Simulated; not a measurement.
# CrB2Ru: a trial structure relaxed, part 2 of 2

Aim: relax a trial structure of CrB2Ru and see where it ends.

DFT PBE, scalar-relativistic, plane waves, PAW. Earlier steps stand in the parts before.

### 4 Relaxation on the finer mesh

The end of the coarse run is made exact in the group found at a tolerance of 0.06 Å and reduced to its primitive cell.

Contents of input.yaml:

```yaml
crystal:
  lattice:
    - [2.8847111913, 0.0, 0.0]
    - [0.0, 2.8847111913, 0.0]
    - [0.0, 0.0, 5.4106454681]
  atoms:
    - { symbol: Cr, position: [0.5, 0.5, 0.4443007912], spin: 1.12 }
    - { symbol: B, position: [0.5, 0.0, 0.1608019264] }
    - { symbol: B, position: [0.0, 0.5, 0.1608019264] }
    - { symbol: Ru, position: [0.5, 0.5, 0.875831176] }
basis:
  ecutwfc: 420
kpoints:
  mp_grid: { grid: [16, 16, 10] }
hamiltonian:
  xc: pbe
scf:
  occupations: { method: gaussian, width: 0.1 }
output:
  forces: true
  stress: true
  eigenvalues: true
  populations: true
magnetization:
  spin_polarized: true
relax:
  adjacent_minimum: "off"
  f_tol: 0.01
  max_steps: 80
  cell: { stress_tol: 0.05 }
```

Run with:

```bash
> dft run input.yaml --threads 1 --pin off --max-ram 2560MiB --backend cpu --events-out ev --progress --plain --runs-dir out
```

What it wrote:

```text
Warning: RAYON_NUM_THREADS=1 ignored (pool sized by the plan → 1); use --threads N
Engine: dft, aarch64-unknown-linux-gnu
Pseudopotentials: kind: paw
Pseudopotential: Cr, paw, valence charge 14, recommended cutoff 420 eV (normal), Cr.paw
Pseudopotential: B, paw, valence charge 3, recommended cutoff 420 eV (normal), B.paw
Pseudopotential: Ru, paw, valence charge 16, recommended cutoff 420 eV (normal), Ru.paw
Functional definition: PBE
  parameter kappa = 0.804
  parameter beta = 0.06672455060314922
  exchange = pbe_x(kappa = kappa, mu = beta*pi^2/3)
  correlation = pbe_c(beta = beta)
Crystal: 4 atoms, lattice volume = 45.025 Å³
Basis set: ecut = 420 eV, 895 PW (Γ), exchange–correlation on 40×40×80 points (8 copies of the dense FFT grid, shifted against one another)
Bands: 23, of which v1, the nominal top of the filled ones, is band 18 counted from 1 (17 counted from 0)
Symmetry: 8 space group operations
Space group: P4mm (ITA 99), of the structure as read, at distance tolerance 3.6e-5 Å
Magnetic group: BNS 99.163 (UNI 823), of the structure as read, at distance tolerance 3.6e-5 Å
k-points: 270 of 2560 (time reversal used)
Non-local potential: Cr, projectors of the file, l = 0: 3, l = 1: 2, l = 2: 3, l = 3: 1
Non-local potential: B, projectors of the file, l = 0: 2, l = 1: 2, l = 2: 1
Non-local potential: Ru, projectors of the file, l = 0: 3, l = 1: 2, l = 2: 2, l = 3: 1
PAW form: soft (Blöchl's): semilocal exchange-correlation on the pseudo side does not see the compensation charge
PAW one-centre angular grid: Cr, 590 points (default); XC on 64 Gauss nodes
PAW one-centre angular grid: B, 110 points (default); XC on 64 Gauss nodes
PAW one-centre angular grid: Ru, 590 points (default); XC on 64 Gauss nodes
Initial density: superposition of atomic densities (chi_scale 0.1, normalization cell)
Starting moments: Σ|m| = 1.12 μB on 1 of 4 sites
Initial wavefunctions: pseudopotential atomic-orbital guess
Functional: x = pbe(κ = 0.804, μ = 0.2195149727645171), c = pbe(β = 0.06672455060314922)
SCF iter   1: F=—  HF=-9571.588408 eV  |F-HF|=—  |Δ(HF+E_count)|=         —  Δρ=1.09e-1 (↑1.09e-1 ↓9.81e-2)  dr2=3.28e1  dr2_m=4.65e-2  M=0.918 μB ∫|m|=0.974 μB  β_m=0.30  ethr=3.10e-3  ⟨swp⟩=5.7  Hψ=50552  notcnv=0
Mixer restart at iter 1: flushing history
preconditioner: auto → Kerker (q_TF=auto, 2.628 Å⁻¹)  [metal: Δε(μ)=0.001 eV  Ē_g=6.599 eV  σ=0.100 eV  W_gap=0.01  n_scr=16 (ndim 8)  ℏωp=24.7 eV  f_vac=0.000  D(μ)=3.70/eV (n_scr^D=38)]
spin=Collinear: Kerker preconditioning applied to the charge; magnetization (m = ρ↑ − ρ↓) channel mixes plain (no charge-response kernel on spin).
SCF iter   2: F=—  HF=-9567.467872 eV  |F-HF|=—  |Δ(HF+E_count)|=    4.12e0  Δρ=4.49e-2 (↑4.45e-2 ↓4.49e-2)  dr2=7.20e0  dr2_m=9.91e-3  M=0.967 μB ∫|m|=1.024 μB  β_m=0.40  ethr=3.10e-3  ⟨swp⟩=3.0  Hψ=30467  notcnv=0  defer=192
SCF iter   3: F=—  HF=-9566.224875 eV  |F-HF|=—  |Δ(HF+E_count)|=    1.24e0  Δρ=1.74e-2 (↑1.74e-2 ↓1.59e-2)  dr2=5.94e-1  dr2_m=1.37e-2  M=1.015 μB ∫|m|=1.078 μB  β_m=0.59  ethr=3.10e-3  ⟨swp⟩=2.8  Hψ=26285  notcnv=0  defer=175
SCF iter   4: F=—  HF=-9566.278273 eV  |F-HF|=—  |Δ(HF+E_count)|=   5.34e-2  Δρ=7.19e-3 (↑5.92e-3 ↓7.19e-3)  dr2=9.87e-2  dr2_m=2.34e-3  M=1.035 μB ∫|m|=1.107 μB  β_m=0.57  ethr=1.65e-3  ⟨swp⟩=2.2  Hψ=26082  notcnv=0  defer=173
SCF iter   5: F=—  HF=-9566.288877 eV  |F-HF|=—  |Δ(HF+E_count)|=         —  Δρ=1.82e-2 (↑1.82e-2 ↓7.46e-3)  dr2=1.15e-1  dr2_m=6.33e-2  M=1.276 μB ∫|m|=1.370 μB  β_m=0.57  ethr=2.74e-4  ⟨swp⟩=2.1  Hψ=18101  notcnv=0  defer=172
Mixer restart at iter 5: flushing history
SCF iter   6: F=—  HF=-9566.302454 eV  |F-HF|=—  |Δ(HF+E_count)|=   1.36e-2  Δρ=6.55e-3 (↑6.10e-3 ↓6.55e-3)  dr2=1.07e-2  dr2_m=1.42e-2  M=1.289 μB ∫|m|=1.394 μB  β_m=0.71  ethr=2.74e-4  ⟨swp⟩=2.2  Hψ=18992  notcnv=0  defer=176
SCF iter   7: F=—  HF=-9566.301249 eV  |F-HF|=—  |Δ(HF+E_count)|=   1.20e-3  Δρ=9.21e-3 (↑9.21e-3 ↓3.36e-3)  dr2=4.32e-2  dr2_m=1.41e-2  M=1.372 μB ∫|m|=1.496 μB  β_m=0.78  ethr=2.98e-5  ⟨swp⟩=2.0  Hψ=25831  notcnv=0  defer=194
SCF iter   8: F=—  HF=-9566.295509 eV  |F-HF|=—  |Δ(HF+E_count)|=   5.74e-3  Δρ=2.29e-3 (↑2.29e-3 ↓1.96e-3)  dr2=1.29e-2  dr2_m=7.92e-5  M=1.397 μB ∫|m|=1.540 μB  β_m=0.89  ethr=2.98e-5  ⟨swp⟩=2.1  Hψ=23843  notcnv=0  defer=194
SCF iter   9: F=—  HF=-9566.297474 eV  |F-HF|=—  |Δ(HF+E_count)|=   1.97e-3  Δρ=1.85e-3 (↑1.85e-3 ↓8.20e-4)  dr2=5.04e-3  dr2_m=1.62e-4  M=1.400 μB ∫|m|=1.546 μB  β_m=0.82  ethr=2.98e-5  ⟨swp⟩=1.4  Hψ=14364  notcnv=0  defer=194
SCF iter  10: F=—  HF=-9566.297205 eV  |F-HF|=—  |Δ(HF+E_count)|=   2.69e-4  Δρ=8.22e-4 (↑8.22e-4 ↓3.18e-4)  dr2=3.90e-4  dr2_m=7.62e-5  M=1.410 μB ∫|m|=1.559 μB  β_m=0.67  ethr=1.40e-5  ⟨swp⟩=2.0  Hψ=15396  notcnv=0  defer=197
SCF iter  11: F=—  HF=-9566.297201 eV  |F-HF|=—  |Δ(HF+E_count)|=   4.41e-6  Δρ=1.12e-4 (↑1.12e-4 ↓8.49e-5)  dr2=1.09e-5  dr2_m=2.21e-6  M=1.410 μB ∫|m|=1.559 μB  β_m=0.83  ethr=1.08e-6  ⟨swp⟩=2.1  Hψ=17353  notcnv=0  defer=193
SCF iter  12: F=—  HF=-9566.297137 eV  |F-HF|=—  |Δ(HF+E_count)|=   6.40e-5  Δρ=4.02e-5 (↑1.90e-5 ↓4.02e-5)  dr2=1.75e-6  dr2_m=2.11e-7  M=1.409 μB ∫|m|=1.559 μB  β_m=0.92  ethr=3.04e-8  ⟨swp⟩=2.0  Hψ=21777  notcnv=0  defer=193
SCF iter  13: F=—  HF=-9566.297137 eV  |F-HF|=—  |Δ(HF+E_count)|=   2.56e-7  Δρ=1.27e-5 (↑1.27e-5 ↓6.68e-6)  dr2=1.85e-7  dr2_m=2.07e-8  M=1.409 μB ∫|m|=1.560 μB  β_m=0.96  ethr=4.85e-9  ⟨swp⟩=2.2  Hψ=17298  notcnv=0  defer=193
SCF iter  14: F=—  HF=-9566.297137 eV  |F-HF|=—  |Δ(HF+E_count)|=   2.70e-8  Δρ=3.86e-6 (↑2.10e-6 ↓3.86e-6)  dr2=5.08e-9  dr2_m=3.23e-9  M=1.409 μB ∫|m|=1.560 μB  β_m=0.98  ethr=5.13e-10  ⟨swp⟩=2.1  Hψ=15455  notcnv=0  defer=193
SCF iter  15: F=-9566.297137 eV  HF=-9566.297137 eV  |F-HF|=2.50e-8  |Δ(HF+E_count)|=   4.07e-9  Δρ=3.66e-6 (↑3.66e-6 ↓2.50e-6)  dr2=2.66e-8  dr2_m=7.63e-10  M=1.409 μB ∫|m|=1.560 μB  ethr=1.41e-11  ⟨swp⟩=3.4  Hψ=41021  notcnv=0
SCF 1 converged in 15 iterations: F = -9566.297137 eV  dr2 = 2.66e-8
relax step   1: F+E_penalty+E_count = -9566.29713707 eV  Δ(F+E_penalty+E_count) = +0.000e0 eV  max|allowed force component| = 2.077e-1 eV/Å  Δτ_max = 0.0000 Å  P = +0.389 GPa  Ω = 45.025 Å³  (15 SCF iters, dr2 threshold 1.00e-7 eV, accepted)
[... from here on, the SCF cycles and remarks between the steps are left out ...]
relax step   2: F+E_penalty+E_count = -9566.29926196 eV  Δ(F+E_penalty+E_count) = -2.125e-3 eV  max|allowed force component| = 1.835e-1 eV/Å  Δτ_max = 0.0048 Å  P = +0.175 GPa  Ω = 45.144 Å³  energy of the carried Pulay correction = -1.080e-4 eV  (10 SCF iters, dr2 threshold 4.00e-7 eV, accepted)
relax step   3: F+E_penalty+E_count = -9566.30344575 eV  Δ(F+E_penalty+E_count) = -4.184e-3 eV  max|allowed force component| = 9.194e-2 eV/Å  Δτ_max = 0.0169 Å  P = +0.467 GPa  Ω = 45.389 Å³  energy of the carried Pulay correction = -3.303e-4 eV  (12 SCF iters, dr2 threshold 4.00e-7 eV, accepted)
relax step   4: F+E_penalty+E_count = -9566.30442019 eV  Δ(F+E_penalty+E_count) = -9.744e-4 eV  max|allowed force component| = 1.750e-1 eV/Å  Δτ_max = 0.0207 Å  P = +0.458 GPa  Ω = 45.756 Å³  energy of the carried Pulay correction = -6.609e-4 eV  (12 SCF iters, dr2 threshold 4.00e-7 eV, accepted)
relax step   5: F+E_penalty+E_count = -9566.30549433 eV  Δ(F+E_penalty+E_count) = -1.074e-3 eV  max|allowed force component| = 6.495e-2 eV/Å  Δτ_max = 0.0074 Å  P = +0.074 GPa  Ω = 45.722 Å³  energy of the carried Pulay correction = -6.299e-4 eV  (10 SCF iters, dr2 threshold 4.00e-7 eV, accepted)
relax step   6: F+E_penalty+E_count = -9566.30563418 eV  Δ(F+E_penalty+E_count) = -1.399e-4 eV  max|allowed force component| = 1.234e-2 eV/Å  Δτ_max = 0.0026 Å  P = +0.019 GPa  Ω = 45.774 Å³  energy of the carried Pulay correction = -6.765e-4 eV  (10 SCF iters, dr2 threshold 2.64e-7 eV, accepted)
relax step   7: F+E_penalty+E_count = -9566.30565410 eV  Δ(F+E_penalty+E_count) = -1.992e-5 eV  max|allowed force component| = 3.712e-3 eV/Å  Δτ_max = 0.0007 Å  P = +0.020 GPa  Ω = 45.765 Å³  energy of the carried Pulay correction = -6.689e-4 eV  (11 SCF iters, dr2 threshold 9.52e-9 eV, accepted)
relax step   8: F+E_penalty+E_count = -9566.30646282 eV  Δ(F+E_penalty+E_count) = -8.087e-4 eV  max|allowed force component| = 4.106e-3 eV/Å  Δτ_max = 0.0000 Å  P = +0.034 GPa  Ω = 45.765 Å³  stress off target by 5.77e-2 GPa  SCF on the basis re-selected at this cell (its energy is not comparable with the rows above)  (11 SCF iters)
relax step   9: F+E_penalty+E_count = -9566.30643786 eV  Δ(F+E_penalty+E_count) = +2.496e-5 eV  max|allowed force component| = 4.263e-3 eV/Å  Δτ_max = 0.0007 Å  P = -0.038 GPa  Ω = 45.797 Å³  energy of the carried Pulay correction = -2.834e-5 eV  (10 SCF iters, dr2 threshold 8.31e-9 eV, accepted)
relax step  10: F+E_penalty+E_count = -9566.30647081 eV  Δ(F+E_penalty+E_count) = -3.294e-5 eV  max|allowed force component| = 4.249e-3 eV/Å  Δτ_max = 0.0000 Å  P = -0.039 GPa  Ω = 45.797 Å³  stress off target by 4.73e-2 GPa  SCF on the basis re-selected at this cell (its energy is not comparable with the rows above)  (9 SCF iters)
basis re-selected at this cell: Δ(F+E_penalty+E_count) = -3.294e-5 eV, ΔP = -0.000 GPa vs the last step (what re-selecting the basis moved, of the pressure what is left beyond the Pulay correction that the steps carried, after the strain that the cell walked since its last selection, with what the two solves' SCF thresholds leave and, on support functions, any second-order correction that the steps lacked; it is no measure of the basis error at this ecutwfc). This SCF's stress stands 4.73e-2 GPa from its target on what of the cell is left free (relax.cell.stress_tol is 5.00e-2 GPa) and its largest allowed force component is 4.25e-3 eV/Å (relax.f_tol is 1.00e-2 eV/Å): within both
SCF converged after 9 iterations
Magnetization: 1.9562 μB (18.9781 up, 17.0219 down)
Absolute magnetization: 2.1576 μB (∫|ρ↑−ρ↓|, with the PAW one-centre terms)
Spin contamination: 0.1114 ħ² per cell (⟨S²⟩ above its minimum at these occupations)
Per-site moments (μB) at R_I (Å): [(1.6031236151172243, 0.8741739171529586), (-0.024394023765945176, 0.8420322544966368), (-0.02439402376594521, 0.8420322544966368), (0.029574105148904777, 0.8639851539626239)]
Free energy (F): -9566.306471 eV
Harris-Foulkes:  -9566.306471 eV  (|F-HF|=2.55e-11)
Internal energy: -9566.290214 eV  (E = F + TS)
E sigma→0 (E₀):  -9566.298342 eV
Entropy (-TS):   -0.016257 eV (-4.064 meV/atom)
Fermi energy:    14.296259 eV
--- Per-component energies (eV) ---
  E_band       = -359.257797
  E_kinetic    = 953.236206
  E_local      = -3427.970774  (includes V_loc(G=0)·N_el)
  E_nonlocal   = 449.228037
  E_hartree    = 1313.888658
  E_xc         = -393.081603
  E_vxc        = -491.782406  (∫ρ·V_xc dr)
  E_paw        = -4815.118494  (= ΣΔE_a)
  E_vpaw       = -469.746428  (= ΣTr[D̂ρ^β])
  E_aug_tail   = 0.000158  (compensation charges beyond the density's cutoff)
  E_ewald      = -3646.472402
  E_smearing   = -0.016257  (= −TS)
  E_closure    = 0.000000  (closes the sum)
  Σ components = -9566.306471   (vs F -9566.306471, Δ=0.00e0)
--- Forces (eV/Å), atoms counted from 1 ---
  atom   1  Cr    -0.00000000    -0.00000000    -0.00228776
  atom   2  B      0.00000000     0.00000000    -0.00098151
  atom   3  B      0.00000000    -0.00000000    -0.00098151
  atom   4  Ru     0.00000000     0.00000000     0.00424806
  max |Σ_I F_I| component: 2.71e-6 eV/Å
--- Stress (GPa, compression-positive) ---
       -0.034152       0.000000      -0.000000
        0.000000      -0.034152       0.000000
       -0.000000       0.000000      -0.047259
  P = ⅓ Tr σ = -0.0385 GPa (-0.385 kbar)
--- Band table (eV; the first three rows and the last of 540) ---
  k-point 0 ↑: bands = ["-58.2911", "-57.9161", "-29.4311", "-29.1969", "-29.1969", "-28.4570", "-28.1013", "-28.1013", "1.8710", "8.5863", "9.7405", "10.1891", "10.1891", "10.3068", "11.6645", "11.8447", "14.3748", "14.4074", "14.4074", "14.5303", "14.7112", "16.6583", "16.6583"]
  k-point 1 ↑: bands = ["-58.2910", "-57.9162", "-29.4278", "-29.1969", "-29.1969", "-28.4608", "-28.1014", "-28.1014", "1.8888", "8.4731", "9.7411", "10.2167", "10.2167", "10.3699", "11.6627", "11.9263", "14.2572", "14.2572", "14.3783", "14.5083", "14.7073", "16.8129", "16.8129"]
  k-point 2 ↑: bands = ["-58.2908", "-57.9165", "-29.4188", "-29.1968", "-29.1968", "-28.4707", "-28.1014", "-28.1014", "1.9365", "8.2129", "9.7428", "10.2935", "10.2935", "10.5170", "11.6580", "12.1065", "13.9194", "13.9194", "14.3882", "14.4755", "14.6967", "17.1604", "17.1604"]
  k-point 269 ↓: bands = ["-58.2120", "-55.9931", "-28.5266", "-28.3168", "-28.3168", "-27.5977", "-27.3610", "-27.3610", "7.2630", "7.6426", "7.8840", "7.8840", "11.2509", "11.2509", "11.5464", "13.1918", "15.4455", "15.5025", "15.7822", "15.7822", "16.7719", "17.8774", "17.9227"]
--- Relaxed structure (8 steps of the walk, 8 accepted, 2 SCFs on fresh bases) ---
  F+E_penalty+E_count = -9566.30647081 eV   max|allowed force component| = 4.249e-3 eV/Å   (the final SCF, on the basis selected at the relaxed cell)
  cell:  # Å, volume = 45.7967 Å³
    - [2.886820446702393, 4.88024465556613e-36, 3.0608894479710766e-32]
    - [4.88024465556613e-36, 2.886820446702393, 0.0]
    - [5.741090362864504e-32, 0.0, 5.495340323908423]
  atoms:
    - { symbol: Cr, position: [0.5, 0.5, 0.44124863113876805] }
    - { symbol: B, position: [0.5, 5.341911275628286e-69, 0.15889134404297703] }
    - { symbol: B, position: [-7.88642119068491e-34, 0.5, 0.15889134404297703] }
    - { symbol: Ru, position: [0.5, 0.5, 0.8827045007752781] }
--- Löwdin populations: 4 sites ---
  site symbol       q [e]    m [muB]
     0     Cr     13.5479     2.0096
     1      B      3.3187    -0.0449
     2      B      3.3187    -0.0449
     3     Ru     15.6812     0.0273
  spilling = 0.003711 (of n_electrons = 36.000000)
```

Wall time 12 min (1 thread of Arm Neoverse V2, shared host); peak memory 0.8 GiB.

The steps of the relaxation:

```
step  E - E(step 1) (eV/cell)  largest force component (eV/Å)  pressure (GPa)  volume (Å³)
   1                   0.0000                          0.2077            0.39        45.02
   2                  -0.0021                          0.1835            0.18        45.14
   3                  -0.0063                          0.0919            0.47        45.39
   4                  -0.0073                          0.1750            0.46        45.76
   5                  -0.0084                          0.0649            0.07        45.72
   6                  -0.0085                          0.0123            0.02        45.77
   7                  -0.0085                          0.0037            0.02        45.77
   8                  -0.0093                          0.0041            0.03        45.77
   9                  -0.0093                          0.0043           -0.04        45.80
  10                  -0.0093                          0.0042           -0.04        45.80
```

Step 1 is the start. Steps 8, 10 each repeat the geometry before them on a plane-wave basis chosen anew, so the energy can jump there without any move.

|  | before | after | change |
| --- | --- | --- | --- |
| a (Å) | 2.885 | 2.887 | +0.1 % |
| b (Å) | 2.885 | 2.887 | +0.1 % |
| c (Å) | 5.411 | 5.495 | +1.6 % |
| volume (Å³/atom) | 11.26 | 11.45 | +1.7 % |
| shortest distance (Å) | 2.040 | 2.041 | +0.1 % |
| space group (0.01 Å) | P4mm | P4mm | same |

Forces and stress were held to the start's 8 operations: a distortion of lower symmetry was not tested.

Site by site:

```csv
atom,moment in the atom's sphere (μB),Löwdin electrons
Cr1,1.60,13.55
B2,-0.02,3.32
B3,-0.02,3.32
Ru4,0.03,15.68
```

### 5 Summary of results

This closing draws on all 2 parts.

```
                              quantity                                                                      value
symmetry at the end (tolerance 0.05 Å)                                                  space group P4mm (No. 99)
                     conventional cell  a = 2.887 Å, b = 2.887 Å, c = 5.495 Å, α = 90.00°, β = 90.00°, γ = 90.00°
                                volume                                                              11.45 Å³/atom
              energy over the elements                                                              +0.49 eV/atom
                       gap on the mesh                                                               none (metal)
                          total moment                                                               1.96 μB/cell
```

**Reading.** The space group P4mm (No. 99) is kept, at nearly the size of the first guess. With a positive formation energy it can't be a ground state. No finished test with a distortion of lower symmetry is shown, so the end may be a saddle point. Other magnetic orders were not searched.
